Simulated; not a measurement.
Debugging vertical energies of changing the electron count of CH7BGeSe, SMILES [BH2][GeH]([CH3])[SeH] (unnamed code's Python interface).

Run as a notebook:

In [1]:
```python
import dft as az
from ase import Atoms
```

In [2]:
```python
def energy_of(molecule, charge=0, unpaired=0):
    calc = (
        molecule.calculation()
        .basis(gaussian='def2-SVPD')
        .functional('r2scan', dispersion='d3bj')
    )
    if charge:
        calc = calc.charge(charge)
    if unpaired:
        calc = calc.spin('collinear', total=unpaired)
    report = calc.run().report()
    if report['published_state_doubts']:
        print('  doubts:', report['published_state_doubts'])
    return report['free_energy_ev']
```

In [3]:
```python
atoms = Atoms(['B', 'Ge', 'C', 'Se', 'H', 'H', 'H', 'H', 'H', 'H', 'H'], positions=[
    (-0.282, 1.9432, -0.1748),
    (0.0082, 0.0329, -0.5633),
    (0.7077, -0.8098, 1.0145),
    (-1.9378, -1.0053, -1.1521),
    (-0.7786, 2.6738, -1.0479),
    (-0.0857, 2.4509, 0.8774),
    (1.0501, -0.097, -1.7249),
    (0.9645, -1.8683, 0.8152),
    (1.6979, -0.3003, 1.3486),
    (0.0181, -0.7133, 1.8862),
    (-1.2971, -2.3638, -1.2583),
])
system = az.Crystal.molecule_from_ase(atoms)
```

In [4]:
```python
# total-energy differences at one geometry
parent = energy_of(system, 0, 0)
cation = energy_of(system, 1, 1)
print(f'E(N)   = {parent:.5f} eV')
print(f'E(N-1) = {cation:.5f} eV  (1 unpaired)')
print(f'vertical ionisation energy {cation - parent:.3f} eV')
anion = energy_of(system, -1, 1)
print(f'E(N+1) = {anion:.5f} eV  (1 unpaired)')
print(f'vertical electron affinity {parent - anion:.3f} eV' + ('' if anion < parent else ' (unbound in this basis)'))
print(f'fundamental gap IP - EA = {cation + anion - 2 * parent:.3f} eV')
```
```text
DeckWarning: the engine holds no damping parameters fitted to this dispersion correction and functional, so the run takes those fitted to r2scan beside the three-body term, which d3bj leaves out (hamiltonian.dispersion, under Limitations)
Traceback (most recent call last):
  File "<cell 4>", line 2, in <module>
    parent = energy_of(system, 0, 0)
  File "<cell 2>", line 11, in energy_of
    report = calc.run().report()
TypeError: 'dict' object is not callable
```

Find the fault and give the corrected session.

The fault: report is a dict, not a method. The correction:

```diff
--- before
+++ after
@@
         calc = calc.spin('collinear', total=unpaired)
-    report = calc.run().report()
+    report = calc.run().report
     if report['published_state_doubts']:
```

The cells in order, each with its output:

(earlier cells as before)

**Cell 2**
```python
def energy_of(molecule, charge=0, unpaired=0):
    calc = (
        molecule.calculation()
        .basis(gaussian='def2-SVPD')
        .functional('r2scan', dispersion='d3bj')
    )
    if charge:
        calc = calc.charge(charge)
    if unpaired:
        calc = calc.spin('collinear', total=unpaired)
    report = calc.run().report
    if report['published_state_doubts']:
        print('  doubts:', report['published_state_doubts'])
    return report['free_energy_ev']
```

**Cell 3**
```python
atoms = Atoms(['B', 'Ge', 'C', 'Se', 'H', 'H', 'H', 'H', 'H', 'H', 'H'], positions=[
    (-0.282, 1.9432, -0.1748),
    (0.0082, 0.0329, -0.5633),
    (0.7077, -0.8098, 1.0145),
    (-1.9378, -1.0053, -1.1521),
    (-0.7786, 2.6738, -1.0479),
    (-0.0857, 2.4509, 0.8774),
    (1.0501, -0.097, -1.7249),
    (0.9645, -1.8683, 0.8152),
    (1.6979, -0.3003, 1.3486),
    (0.0181, -0.7133, 1.8862),
    (-1.2971, -2.3638, -1.2583),
])
system = az.Crystal.molecule_from_ase(atoms)
```

**Cell 4**
```python
# total-energy differences at one geometry
parent = energy_of(system, 0, 0)
cation = energy_of(system, 1, 1)
print(f'E(N)   = {parent:.5f} eV')
print(f'E(N-1) = {cation:.5f} eV  (1 unpaired)')
print(f'vertical ionisation energy {cation - parent:.3f} eV')
anion = energy_of(system, -1, 1)
print(f'E(N+1) = {anion:.5f} eV  (1 unpaired)')
print(f'vertical electron affinity {parent - anion:.3f} eV' + ('' if anion < parent else ' (unbound in this basis)'))
print(f'fundamental gap IP - EA = {cation + anion - 2 * parent:.3f} eV')
```
Output:
```text
DeckWarning: the engine holds no damping parameters fitted to this dispersion correction and functional, so the run takes those fitted to r2scan beside the three-body term, which d3bj leaves out (hamiltonian.dispersion, under Limitations)
E(N)   = -123677.14294 eV
E(N-1) = -123668.27657 eV  (1 unpaired)
vertical ionisation energy 8.866 eV
E(N+1) = -123678.28005 eV  (1 unpaired)
vertical electron affinity 1.137 eV
fundamental gap IP - EA = 7.729 eV
```

Total energies depend on the basis set; only differences at equal settings carry meaning. Warnings are shown shortened and without file and line. The geometry is a force-field or estimated start, not a minimum of this method, and the basis set is short of its limit. All parts are taken at fixed geometry, without zero-point energy. At an unrelaxed start these energies can be a whole eV from those at the minimum, and a small affinity can change sign. A dispersion term here runs with damping parameters fitted for another variant or functional. Wall time of the script: 80 s on 1 thread of AMD EPYC 7B13 (Zen 3) (shared host), peak memory 0.49 GiB.
